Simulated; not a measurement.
# H2SSi: interaction energy of a dimer with the counterpoise correction, by script

How strongly do two molecules of H2SSi bind, and how much of that is basis error? Wanted for H2SSi: the interaction energy of a dimer with the counterpoise correction. SMILES: [SiH]S.

Computed with the Python package of the program. Level of theory: MP2/cc-pVDZ.

**1. Starting point**

Bond lengths: Si1–S2 2.183 Å, Si1–H3 1.392 Å, S2–H4 1.279 Å. Angles: Si1–S2–H4 100.4°, S2–Si1–H3 109.2°.

The script holds or builds the structure itself.

**2. The script**

Contents of run_dimer.py:

```python
"""Interaction energy of two H2SSi molecules, with the counterpoise correction."""

import dft

FIRST = [
    ("Si", (-0.1223, -0.9984, 0.243)),
    ("S", (0.1084, 1.1074, -0.2831)),
    ("H", (0.9582, -1.3952, 1.0264)),
    ("H", (-0.9444, 1.2862, -0.9862)),
]
SECOND = [
    ("Si", (3.9325, 0.3348, -0.4114)),
    ("S", (5.1538, -1.4736, -0.4588)),
    ("H", (3.6702, 0.6751, 0.913)),
    ("H", (5.285, -1.6303, -1.7209)),
]

def energy(atoms, ghosts=()):
    molecule = dft.Crystal.molecule()
    for symbol, xyz in atoms:
        molecule = molecule.atom(symbol, xyz)
    calc = (
        molecule.calculation()
        .basis(gaussian="cc-pVDZ")
        .correlation("MP2")
    )
    deck = calc.input()
    if ghosts:
        deck = deck.set(dft.key.basis.gaussian.ghost_atoms, [{"symbol": s, "position_ang": list(xyz)} for s, xyz in ghosts])
    return dft.Session.from_dict(deck).plan().execute().report["free_energy_ev"]

# ghost atoms carry the functions of the partner
both = energy(FIRST + SECOND)
alone = energy(FIRST) + energy(SECOND)
ghosted = energy(FIRST, SECOND) + energy(SECOND, FIRST)
print(f"dimer {both:.6f} eV")
print(f"interaction, uncorrected   {(both - alone):8.3f} eV")
print(f"interaction, counterpoise  {(both - ghosted):8.3f} eV")
print(f"basis-set superposition    {(alone - ghosted):8.3f} eV")
```

**3. The input behind the calls**

The engine receives this input (first run):

```yaml
crystal:
  periodic: [false, false, false]
  atoms:
    - { symbol: Si, position_ang: [-0.1223, -0.9984, 0.243] }
    - { symbol: S, position_ang: [0.1084, 1.1074, -0.2831] }
    - { symbol: H, position_ang: [0.9582, -1.3952, 1.0264] }
    - { symbol: H, position_ang: [-0.9444, 1.2862, -0.9862] }
    - { symbol: Si, position_ang: [3.9325, 0.3348, -0.4114] }
    - { symbol: S, position_ang: [5.1538, -1.4736, -0.4588] }
    - { symbol: H, position_ang: [3.6702, 0.6751, 0.913] }
    - { symbol: H, position_ang: [5.285, -1.6303, -1.7209] }
basis:
  gaussian:
    orbitals: cc-pVDZ
correlation:
  method: mp2
```

**4. Running it**

Run with:

```sh
$ python run_dimer.py
```

Log:

```text
dimer -37432.568027 eV
interaction, uncorrected     -0.036 eV
interaction, counterpoise    -0.005 eV
basis-set superposition       0.031 eV
```

Wall time 3.2 s (1 thread of AMD EPYC 9R45 (Zen 5), shared host); peak memory 0.26 GiB.

**5. Inputs of later runs**

The engine's inputs for some of the other runs:

Run 2, against run 1:

```diff
@@ -8,4 +7,0 @@
-    - { symbol: Si, position_ang: [3.9325, 0.3348, -0.4114] }
-    - { symbol: S, position_ang: [5.1538, -1.4736, -0.4588] }
-    - { symbol: H, position_ang: [3.6702, 0.6751, 0.913] }
-    - { symbol: H, position_ang: [5.285, -1.6303, -1.7209] }
```

Run 3, against run 1:

```diff
@@ -4,4 +3,0 @@
-    - { symbol: Si, position_ang: [-0.1223, -0.9984, 0.243] }
-    - { symbol: S, position_ang: [0.1084, 1.1074, -0.2831] }
-    - { symbol: H, position_ang: [0.9582, -1.3952, 1.0264] }
-    - { symbol: H, position_ang: [-0.9444, 1.2862, -0.9862] }
```

Run 4, against run 1:

```diff
@@ -8,4 +7,0 @@
-    - { symbol: Si, position_ang: [3.9325, 0.3348, -0.4114] }
-    - { symbol: S, position_ang: [5.1538, -1.4736, -0.4588] }
-    - { symbol: H, position_ang: [3.6702, 0.6751, 0.913] }
-    - { symbol: H, position_ang: [5.285, -1.6303, -1.7209] }
@@ -14,0 +11,5 @@
+    ghost_atoms:
+      - { symbol: Si, position_ang: [3.9325, 0.3348, -0.4114] }
+      - { symbol: S, position_ang: [5.1538, -1.4736, -0.4588] }
+      - { symbol: H, position_ang: [3.6702, 0.6751, 0.913] }
+      - { symbol: H, position_ang: [5.285, -1.6303, -1.7209] }
```

Lines on the test bed's own set-up are left out of the output.

**6. The engine's runs**

One row for each of the 5 runs:

| run | system | ghost atoms | energy (eV) | iterations in all | CPU time (s) |
| --- | --- | --- | --- | --- | --- |
| 1 | H4S2Si2 | not set | -37432.5680 | 24 | 1.2 |
| 2 | H2SSi | not set | -18716.2658 | 14 | 0.18 |
| 3 | H2SSi | not set | -18716.2657 | 14 | 0.18 |
| 4 | H2SSi | a list of 4 | -18716.2848 | 14 | 0.59 |
| 5 | H2SSi | a list of 4 | -18716.2779 | 14 | 0.58 |

Totals carry meaning only in balanced differences at one level of theory.

**7. Outcome**

```
                        quantity      value
 interaction energy, uncorrected  -0.036 eV
interaction energy, counterpoise  -0.005 eV
                   runs compared          5
```

The counterpoise correction takes away 86 % of the apparent binding. Uncorrected it is -0.036 eV, with the counterpoise correction -0.005 eV; the difference, 0.03 eV, is the superposition error. The dimer is a generated trial pose of unrelaxed monomers, not a minimum, so the figure is no binding energy, and the basis set is small.
